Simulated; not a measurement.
# Sn5GeO6: further runs on a relaxed guess

Aim: for this structure of Sn5GeO6, get its elastic tensor, locate the band edges and the effective masses and repeat the electronic structure at other levels of theory.

Method: DFT PBE, scalar-relativistic, plane waves, PAW, unless a step names another level.

1 further run of the same task is left out (set aside as unsound or not needed). Runs told in other sessions of the task aren't counted.

## 1. The starting structure

It takes space group P1 (No. 1, triclinic). The conventional cell has a = 5.095 Å, b = 5.454 Å, c = 8.438 Å, α = 73.76°, β = 89.79°, γ = 89.98°. Sn (site symmetry 1) is surrounded by 4 O at 2.20 to 2.38 Å. Sn (site symmetry 1) is surrounded by 3 O at 2.11 to 2.27 Å. Sn (site symmetry 1) has 4 O at 2.19 to 2.29 Å in its first shell of neighbours. Sn (site symmetry 1) has 4 O at 2.21 to 2.37 Å in its first shell of neighbours. Sn (site symmetry 1) has 4 O at 2.11 to 2.39 Å in its first shell of neighbours. Ge (site symmetry 1) has 3 O at 1.95 to 2.01 Å in its first shell of neighbours. O (site symmetry 1) is surrounded by 4 Sn at 2.21 to 2.31 Å. O (site symmetry 1) has 1 Ge at 2.01 Å and 3 Sn at 2.21 to 2.37 Å in its first shell of neighbours. Only part of the 12 independent sites is listed.

Coordinates:

```
Sn Ge O
1.0
     5.09532    0.00132   -0.00203
     0.00097    5.45356    0.00274
    -0.02668   -2.36397    8.10008
Sn Ge O
5 1 6
Direct
  0.75776 0.30473 0.66892
  0.76704 0.68642 0.33247
  0.22485 0.19560 0.33254
  0.22260 0.80669 0.66338
  0.23488 0.50596 0.00210
  0.80352 0.96436 0.98181
  0.01295 0.99082 0.49801
  0.95993 0.63784 0.83936
  0.00754 0.39999 0.18073
  0.96361 0.49378 0.50717
  0.02160 0.12703 0.84308
  0.02372 0.88677 0.15042
```

The cell was relaxed beforehand at this level, from a generated guess; it is a trial structure. At a tolerance of 0.02 Å it has space group P1 (No. 1); it has 18.76 Å³/atom, an uncorrected energy of -1.23 eV/atom over the elements and, on its mesh, gap 0.74 eV.

## 2. Elastic constants, atoms relaxed

File input.yaml:

```yaml
crystal:
  lattice:
    - [5.0977474802, 0.0013802372, -0.0021269585]
    - [0.0010373658, 5.4521801407, 0.0174130017]
    - [-0.0268804724, -2.3415821045, 8.0924538976]
  atoms:
    - { symbol: Sn, position: [0.7581597737, 0.3045015558, 0.6693171459] }
    - { symbol: Sn, position: [0.7673043131, 0.6857495239, 0.3321478348] }
    - { symbol: Sn, position: [0.2249941925, 0.1948867404, 0.3326263124] }
    - { symbol: Sn, position: [0.2225548669, 0.8064831471, 0.6635350425] }
    - { symbol: Sn, position: [0.2347574338, 0.5067000079, 0.0020198372] }
    - { symbol: Ge, position: [0.8032485139, 0.9655155173, 0.9819189396] }
    - { symbol: O, position: [0.0118431036, 0.989458602, 0.4977741002] }
    - { symbol: O, position: [0.9585749055, 0.6396440574, 0.8394699067] }
    - { symbol: O, position: [0.00720612, 0.3993603884, 0.1804646358] }
    - { symbol: O, position: [0.9656501154, 0.4923199018, 0.5071524742] }
    - { symbol: O, position: [0.0226960126, 0.1287108809, 0.8429444325] }
    - { symbol: O, position: [0.0230106486, 0.8866696769, 0.150629338] }
basis:
  ecutwfc: 420
kpoints:
  mp_grid: { grid: [6, 6, 4] }
hamiltonian:
  xc: pbe
scf:
  occupations: { method: fixed }
output:
  forces: true
  stress: true
  eigenvalues: true
  polarization: {}
elastic:
  mode: relaxed_ion
  stencil: two_point
```

Launch:

```bash
$ dft run input.yaml --threads 4 --pin off --max-ram 8192MiB --backend cpu --events-out ev --progress --plain --runs-dir out
```

Output:

```text
Warning: RAYON_NUM_THREADS=4 ignored (pool sized by the plan → 4); use --threads N
Engine: dft, aarch64-unknown-linux-gnu
Pseudopotentials: kind: paw
Pseudopotential: Sn, paw, valence charge 14, recommended cutoff 420 eV (normal), Sn.paw
Pseudopotential: Ge, paw, valence charge 14, recommended cutoff 420 eV (normal), Ge.paw
Pseudopotential: O, paw, valence charge 6, recommended cutoff 420 eV (normal), O.paw
Functional definition: PBE
  parameter kappa = 0.804
  parameter beta = 0.06672455060314922
  exchange = pbe_x(kappa = kappa, mu = beta*pi^2/3)
  correlation = pbe_c(beta = beta)
Crystal: 12 atoms, lattice volume = 225.128 Å³
Basis set: ecut = 420 eV, 4415 PW (Γ), exchange–correlation on 72×80×120 points (8 copies of the dense FFT grid, shifted against one another)
Bands: 72, of which v1, the nominal top of the filled ones, is band 60 counted from 1 (59 counted from 0)
Symmetry: 1 space group operations
Space group: P1 (ITA 1), of the structure as read, at distance tolerance 6.1e-5 Å
k-points: 76 of 144 (time reversal used)
Non-local potential: Sn, projectors of the file, l = 0: 2, l = 1: 2, l = 2: 2, l = 3: 2
Non-local potential: Ge, projectors of the file, l = 0: 2, l = 1: 2, l = 2: 3, l = 3: 1
Non-local potential: O, projectors of the file, l = 0: 2, l = 1: 2, l = 2: 1
PAW form: soft (Blöchl's): semilocal exchange-correlation on the pseudo side does not see the compensation charge
PAW one-centre angular grid: Sn, 590 points (default); XC on 64 Gauss nodes
PAW one-centre angular grid: Ge, 590 points (default); XC on 64 Gauss nodes
PAW one-centre angular grid: O, 110 points (default); XC on 64 Gauss nodes
Initial density: superposition of atomic densities (neutral atoms: chi_scale 0, normalization atom), corrected by the library's trained network
Initial wavefunctions: pseudopotential atomic-orbital guess
Functional: x = pbe(κ = 0.804, μ = 0.2195149727645171), c = pbe(β = 0.06672455060314922)
SCF iter   1: F=—  HF=-37820.574634 eV  |F-HF|=—  |Δ(HF+E_count)|=         —  Δρ=1.93e-3  dr2=8.57e-3  ethr=1.77e-3  ⟨swp⟩=5.0  Hψ=19754  notcnv=0  defer=685
preconditioner: auto → Resta (q_TF=auto, 2.457 Å⁻¹)  ε∞=3.2  [insulator: Δε(μ)=0.731 eV  Ē_g=18.204 eV  n_scr=48 (ndim 8)  ℏωp=27.1 eV  f_vac=0.044  ε∞_Penn≈3.2]
SCF iter   2: F=—  HF=-37820.575710 eV  |F-HF|=—  |Δ(HF+E_count)|=   1.08e-3  Δρ=1.18e-3  dr2=2.41e-3  ethr=7.14e-6  ⟨swp⟩=2.9  Hψ=11053  notcnv=0  defer=760
SCF iter   3: F=—  HF=-37820.576440 eV  |F-HF|=—  |Δ(HF+E_count)|=   7.30e-4  Δρ=6.32e-4  dr2=8.73e-4  ethr=2.01e-6  ⟨swp⟩=2.0  Hψ=9748  notcnv=0  defer=760
SCF iter   4: F=—  HF=-37820.576884 eV  |F-HF|=—  |Δ(HF+E_count)|=   4.44e-4  Δρ=1.33e-4  dr2=3.69e-5  ethr=7.28e-7  ⟨swp⟩=2.0  Hψ=7012  notcnv=0  defer=760
SCF iter   5: F=—  HF=-37820.576954 eV  |F-HF|=—  |Δ(HF+E_count)|=   6.99e-5  Δρ=8.07e-5  dr2=1.32e-5  ethr=3.08e-8  ⟨swp⟩=2.0  Hψ=9596  notcnv=0  defer=444
SCF iter   6: F=—  HF=-37820.576955 eV  |F-HF|=—  |Δ(HF+E_count)|=   1.51e-6  Δρ=3.05e-5  dr2=2.09e-6  ethr=1.10e-8  ⟨swp⟩=2.0  Hψ=9596  notcnv=0  defer=436
SCF iter   7: F=—  HF=-37820.576927 eV  |F-HF|=—  |Δ(HF+E_count)|=   2.87e-5  Δρ=2.25e-5  dr2=1.01e-6  ethr=1.75e-9  ⟨swp⟩=2.0  Hψ=9596  notcnv=0  defer=436
SCF iter   8: F=—  HF=-37820.576927 eV  |F-HF|=—  |Δ(HF+E_count)|=   4.69e-8  Δρ=5.70e-6  dr2=6.85e-8  ethr=8.41e-10  ⟨swp⟩=2.0  Hψ=7264  notcnv=0  defer=436
SCF iter   9: F=—  HF=-37820.576927 eV  |F-HF|=—  |Δ(HF+E_count)|=   5.52e-8  Δρ=3.36e-6  dr2=2.50e-8  ethr=5.71e-11  ⟨swp⟩=2.0  Hψ=7138  notcnv=0  defer=436
SCF iter  10: F=—  HF=-37820.576927 eV  |F-HF|=—  |Δ(HF+E_count)|=   3.08e-9  Δρ=9.90e-7  dr2=2.30e-9  ethr=2.09e-11  ⟨swp⟩=2.0  Hψ=7038  notcnv=0  defer=436
SCF iter  11: F=—  HF=-37820.576927 eV  |F-HF|=—  |Δ(HF+E_count)|=   1.90e-9  Δρ=3.86e-7  dr2=3.75e-10  ethr=1.92e-12  ⟨swp⟩=2.0  Hψ=6860  notcnv=0  defer=436
SCF iter  12: F=—  HF=-37820.576927 eV  |F-HF|=—  |Δ(HF+E_count)|=  3.27e-10  Δρ=1.93e-7  dr2=8.34e-11  ethr=3.12e-13 (applied; sched 1.00e-12)  ⟨swp⟩=2.0  Hψ=7002  notcnv=0  defer=436
SCF iter  13: F=—  HF=-37820.576927 eV  |F-HF|=—  |Δ(HF+E_count)|=  7.28e-12  Δρ=7.69e-8  dr2=1.26e-11  ethr=6.95e-14 (applied; sched 1.00e-12)  ⟨swp⟩=2.0  Hψ=9596  notcnv=0  defer=436
SCF iter  14: F=—  HF=-37820.576927 eV  |F-HF|=—  |Δ(HF+E_count)|=    0.00e0  Δρ=4.19e-8  dr2=3.85e-12  ethr=1.05e-14 (applied; sched 1.00e-12)  ⟨swp⟩=2.0  Hψ=7224  notcnv=0  defer=436
SCF iter  15: F=—  HF=-37820.576927 eV  |F-HF|=—  |Δ(HF+E_count)|=    0.00e0  Δρ=9.86e-9  dr2=2.31e-13  ethr=3.21e-15 (applied; sched 1.00e-12)  ⟨swp⟩=2.0  Hψ=6802  notcnv=0  defer=436
SCF iter  16: F=-37820.576927 eV  HF=-37820.576927 eV  |F-HF|=2.18e-11  |Δ(HF+E_count)|=  7.28e-12  Δρ=4.71e-9  dr2=4.86e-14  ethr=1.00e-12  ⟨swp⟩=12.7  Hψ=26676  notcnv=0
SCF 1 converged in 16 iterations: F = -37820.576927 eV  dr2 = 4.86e-14
relax step   1: F+E_penalty+E_count = -37820.57692674 eV  Δ(F+E_penalty+E_count) = +0.000e0 eV  max|allowed force component| = 5.040e-4 eV/Å  Δτ_max = 0.0000 Å  (16 SCF iters, accepted)
[... from here on, the SCF cycles and remarks between the steps are left out ...]
relax step   2: F+E_penalty+E_count = -37820.57692680 eV  Δ(F+E_penalty+E_count) = -6.680e-8 eV  max|allowed force component| = 6.262e-4 eV/Å  Δτ_max = 0.0001 Å  (13 SCF iters, accepted)
relax step   3: F+E_penalty+E_count = -37820.57692689 eV  Δ(F+E_penalty+E_count) = -8.156e-8 eV  max|allowed force component| = 3.427e-4 eV/Å  Δτ_max = 0.0000 Å  (9 SCF iters, accepted)
relax step   4: F+E_penalty+E_count = -37820.57692695 eV  Δ(F+E_penalty+E_count) = -6.674e-8 eV  max|allowed force component| = 2.178e-4 eV/Å  Δτ_max = 0.0001 Å  (9 SCF iters, accepted)
relax step   5: F+E_penalty+E_count = -37820.57692702 eV  Δ(F+E_penalty+E_count) = -6.714e-8 eV  max|allowed force component| = 2.165e-4 eV/Å  Δτ_max = 0.0001 Å  (9 SCF iters, accepted)
relax step   6: F+E_penalty+E_count = -37820.57692703 eV  Δ(F+E_penalty+E_count) = -7.509e-9 eV  max|allowed force component| = 5.851e-4 eV/Å  Δτ_max = 0.0005 Å  (10 SCF iters, accepted)
relax step   7: F+E_penalty+E_count = -37820.57692710 eV  Δ(F+E_penalty+E_count) = -7.400e-8 eV  max|allowed force component| = 2.475e-4 eV/Å  Δτ_max = 0.0001 Å  (10 SCF iters, accepted)
relax step   8: F+E_penalty+E_count = -37820.57692711 eV  Δ(F+E_penalty+E_count) = -6.155e-9 eV  max|allowed force component| = 1.758e-4 eV/Å  Δτ_max = 0.0002 Å  (9 SCF iters, accepted)
relax step   9: F+E_penalty+E_count = -37820.57692712 eV  Δ(F+E_penalty+E_count) = -1.070e-8 eV  max|allowed force component| = 5.534e-5 eV/Å  Δτ_max = 0.0001 Å  (8 SCF iters, accepted)
relax step  10: F+E_penalty+E_count = -37820.57692712 eV  Δ(F+E_penalty+E_count) = -4.802e-10 eV  max|allowed force component| = 6.164e-5 eV/Å  Δτ_max = 0.0000 Å  (7 SCF iters, accepted)
relax step  11: F+E_penalty+E_count = -37820.57692712 eV  Δ(F+E_penalty+E_count) = +2.619e-10 eV  max|allowed force component| = 7.403e-5 eV/Å  Δτ_max = 0.0000 Å  (7 SCF iters, rejected (line search))
relax step  12: F+E_penalty+E_count = -37820.57692712 eV  Δ(F+E_penalty+E_count) = -5.675e-10 eV  max|allowed force component| = 7.791e-6 eV/Å  Δτ_max = 0.0000 Å  (7 SCF iters, accepted)
relax step   1: F+E_penalty+E_count = -37820.57658186 eV  Δ(F+E_penalty+E_count) = +0.000e0 eV  max|allowed force component| = 3.926e-2 eV/Å  Δτ_max = 0.0000 Å  (16 SCF iters, accepted)
relax step   2: F+E_penalty+E_count = -37820.57668239 eV  Δ(F+E_penalty+E_count) = -1.005e-4 eV  max|allowed force component| = 3.026e-2 eV/Å  Δτ_max = 0.0041 Å  (14 SCF iters, accepted)
relax step   3: F+E_penalty+E_count = -37820.57681226 eV  Δ(F+E_penalty+E_count) = -1.299e-4 eV  max|allowed force component| = 4.220e-3 eV/Å  Δτ_max = 0.0020 Å  (13 SCF iters, accepted)
relax step   4: F+E_penalty+E_count = -37820.57681311 eV  Δ(F+E_penalty+E_count) = -8.540e-7 eV  max|allowed force component| = 3.599e-3 eV/Å  Δτ_max = 0.0011 Å  (12 SCF iters, accepted)
relax step   5: F+E_penalty+E_count = -37820.57681649 eV  Δ(F+E_penalty+E_count) = -3.376e-6 eV  max|allowed force component| = 1.452e-3 eV/Å  Δτ_max = 0.0005 Å  (11 SCF iters, accepted)
relax step   6: F+E_penalty+E_count = -37820.57681822 eV  Δ(F+E_penalty+E_count) = -1.733e-6 eV  max|allowed force component| = 1.630e-3 eV/Å  Δτ_max = 0.0020 Å  (12 SCF iters, accepted)
relax step   7: F+E_penalty+E_count = -37820.57681907 eV  Δ(F+E_penalty+E_count) = -8.519e-7 eV  max|allowed force component| = 3.360e-4 eV/Å  Δτ_max = 0.0003 Å  (10 SCF iters, accepted)
relax step   8: F+E_penalty+E_count = -37820.57681911 eV  Δ(F+E_penalty+E_count) = -3.855e-8 eV  max|allowed force component| = 3.405e-4 eV/Å  Δτ_max = 0.0001 Å  (9 SCF iters, accepted)
relax step   9: F+E_penalty+E_count = -37820.57681913 eV  Δ(F+E_penalty+E_count) = -1.549e-8 eV  max|allowed force component| = 1.590e-4 eV/Å  Δτ_max = 0.0001 Å  (9 SCF iters, accepted)
relax step  10: F+E_penalty+E_count = -37820.57681913 eV  Δ(F+E_penalty+E_count) = -2.627e-9 eV  max|allowed force component| = 9.214e-5 eV/Å  Δτ_max = 0.0000 Å  (8 SCF iters, accepted)
relax step  11: F+E_penalty+E_count = -37820.57681913 eV  Δ(F+E_penalty+E_count) = -3.856e-10 eV  max|allowed force component| = 8.373e-5 eV/Å  Δτ_max = 0.0000 Å  (7 SCF iters, accepted)
relax step  12: F+E_penalty+E_count = -37820.57681913 eV  Δ(F+E_penalty+E_count) = -8.877e-10 eV  max|allowed force component| = 6.392e-6 eV/Å  Δτ_max = 0.0000 Å  (7 SCF iters, accepted)
relax step   1: F+E_penalty+E_count = -37820.57667653 eV  Δ(F+E_penalty+E_count) = +0.000e0 eV  max|allowed force component| = 3.921e-2 eV/Å  Δτ_max = 0.0000 Å  (16 SCF iters, accepted)
relax step   2: F+E_penalty+E_count = -37820.57677460 eV  Δ(F+E_penalty+E_count) = -9.807e-5 eV  max|allowed force component| = 3.057e-2 eV/Å  Δτ_max = 0.0041 Å  (14 SCF iters, accepted)
relax step   3: F+E_penalty+E_count = -37820.57690722 eV  Δ(F+E_penalty+E_count) = -1.326e-4 eV  max|allowed force component| = 4.205e-3 eV/Å  Δτ_max = 0.0020 Å  (13 SCF iters, accepted)
relax step   4: F+E_penalty+E_count = -37820.57690897 eV  Δ(F+E_penalty+E_count) = -1.756e-6 eV  max|allowed force component| = 3.183e-3 eV/Å  Δτ_max = 0.0007 Å  (11 SCF iters, accepted)
relax step   5: F+E_penalty+E_count = -37820.57691118 eV  Δ(F+E_penalty+E_count) = -2.204e-6 eV  max|allowed force component| = 1.312e-3 eV/Å  Δτ_max = 0.0003 Å  (10 SCF iters, accepted)
relax step   6: F+E_penalty+E_count = -37820.57691212 eV  Δ(F+E_penalty+E_count) = -9.484e-7 eV  max|allowed force component| = 2.137e-3 eV/Å  Δτ_max = 0.0017 Å  (12 SCF iters, accepted)
relax step   7: F+E_penalty+E_count = -37820.57691347 eV  Δ(F+E_penalty+E_count) = -1.341e-6 eV  max|allowed force component| = 9.539e-4 eV/Å  Δτ_max = 0.0005 Å  (11 SCF iters, accepted)
relax step   8: F+E_penalty+E_count = -37820.57691403 eV  Δ(F+E_penalty+E_count) = -5.611e-7 eV  max|allowed force component| = 2.052e-4 eV/Å  Δτ_max = 0.0005 Å  (10 SCF iters, accepted)
SCF iter   1: F=—  HF=-37820.576867 eV  |F-HF|=—  |Δ(HF+E_count)|=         —  Δρ=9.64e-6  dr2=1.22e-7  ethr=1.05e-9  ⟨swp⟩=4.8  Hψ=19292  notcnv=0  defer=434
SCF iter   2: F=—  HF=-37820.576914 eV  |F-HF|=—  |Δ(HF+E_count)|=   4.75e-5  Δρ=4.58e-6  dr2=2.46e-8  ethr=1.02e-10  ⟨swp⟩=2.0  Hψ=10336  notcnv=0  defer=434
SCF iter   3: F=—  HF=-37820.576914 eV  |F-HF|=—  |Δ(HF+E_count)|=  5.82e-10  Δρ=1.39e-6  dr2=3.83e-9  ethr=2.05e-11  ⟨swp⟩=3.0  Hψ=9539  notcnv=0  defer=434
SCF iter   4: F=—  HF=-37820.576914 eV  |F-HF|=—  |Δ(HF+E_count)|=  8.73e-11  Δρ=9.09e-7  dr2=1.81e-9  ethr=3.19e-12  ⟨swp⟩=2.0  Hψ=7311  notcnv=0  defer=434
SCF iter   5: F=—  HF=-37820.576914 eV  |F-HF|=—  |Δ(HF+E_count)|=  2.26e-10  Δρ=2.12e-7  dr2=1.07e-10  ethr=1.51e-12  ⟨swp⟩=2.0  Hψ=6380  notcnv=0  defer=434
SCF iter   6: F=—  HF=-37820.576914 eV  |F-HF|=—  |Δ(HF+E_count)|=  2.91e-11  Δρ=9.56e-8  dr2=2.11e-11  ethr=8.89e-14 (applied; sched 1.00e-12)  ⟨swp⟩=2.0  Hψ=6987  notcnv=0  defer=434
SCF iter   7: F=—  HF=-37820.576914 eV  |F-HF|=—  |Δ(HF+E_count)|=  7.28e-12  Δρ=3.27e-8  dr2=2.30e-12  ethr=1.75e-14 (applied; sched 1.00e-12)  ⟨swp⟩=2.0  Hψ=7157  notcnv=0  defer=434
SCF iter   8: F=—  HF=-37820.576914 eV  |F-HF|=—  |Δ(HF+E_count)|=  1.46e-11  Δρ=1.28e-8  dr2=3.84e-13  ethr=1.91e-15 (applied; sched 1.00e-12)  ⟨swp⟩=2.0  Hψ=6861  notcnv=0  defer=434
SCF iter   9: F=—  HF=-37820.576914 eV  |F-HF|=—  |Δ(HF+E_count)|=  1.46e-11  Δρ=7.36e-9  dr2=1.26e-13  ethr=1.00e-12  ⟨swp⟩=5.0  Hψ=18631  notcnv=0
Step cancelled. What follows is not a result of the run: it is the report of the last solve that finished, which converged after 10 SCF iterations.
Free energy (F): -37820.576914 eV
Harris-Foulkes:  -37820.576914 eV  (|F-HF|=0.00e0)
Internal energy: -37820.576914 eV  (E = F + TS)
E sigma→0 (E₀):  -37820.576914 eV
Fermi energy:    8.179991 eV
--- Per-component energies (eV) ---
  E_band       = -758.344465
  E_kinetic    = 2088.323434
  E_local      = -10441.006842  (includes V_loc(G=0)·N_el)
  E_nonlocal   = 543.709651
  E_hartree    = 5225.474888
  E_xc         = -2429.523611
  E_vxc        = -1106.785261  (∫ρ·V_xc dr)
  E_paw        = -23644.569480  (= ΣΔE_a)
  E_vpaw       = -2293.550005  (= ΣTr[D̂ρ^β])
  E_aug_tail   = 0.014783  (compensation charges beyond the density's cutoff)
  E_ewald      = -9162.999735
  E_smearing   = -0.000000  (= −TS)
  E_closure    = 0.000000  (closes the sum)
  Σ components = -37820.576914   (vs F -37820.576914, Δ=0.00e0)
--- Forces (eV/Å), atoms counted from 1 ---
  atom   1  Sn     0.00007133    -0.00010878     0.00010290
  atom   2  Sn    -0.00019819     0.00001125     0.00009164
  atom   3  Sn    -0.00001160    -0.00017922     0.00006949
  atom   4  Sn     0.00012656     0.00009665     0.00006873
  atom   5  Sn    -0.00001369     0.00005246    -0.00004968
  atom   6  Ge     0.00001758    -0.00013734    -0.00004031
  atom   7  O     -0.00002890     0.00017145     0.00010656
  atom   8  O     -0.00014564     0.00015333     0.00013744
  atom   9  O      0.00020246    -0.00009686    -0.00007547
  atom  10  O     -0.00002480    -0.00001279    -0.00020522
  atom  11  O     -0.00013786     0.00001001    -0.00019782
  atom  12  O      0.00014279     0.00003985    -0.00000833
  max |Σ_I F_I| component: 6.73e-8 eV/Å
End of that report.
Error: SIGTERM received: cancelled by the caller after 9 completed SCF iterations
```

Wall time 25 min (4 threads of Arm Neoverse V1, shared host).

It was stopped at the time limit.

(Part 1 of 2 ends here.)
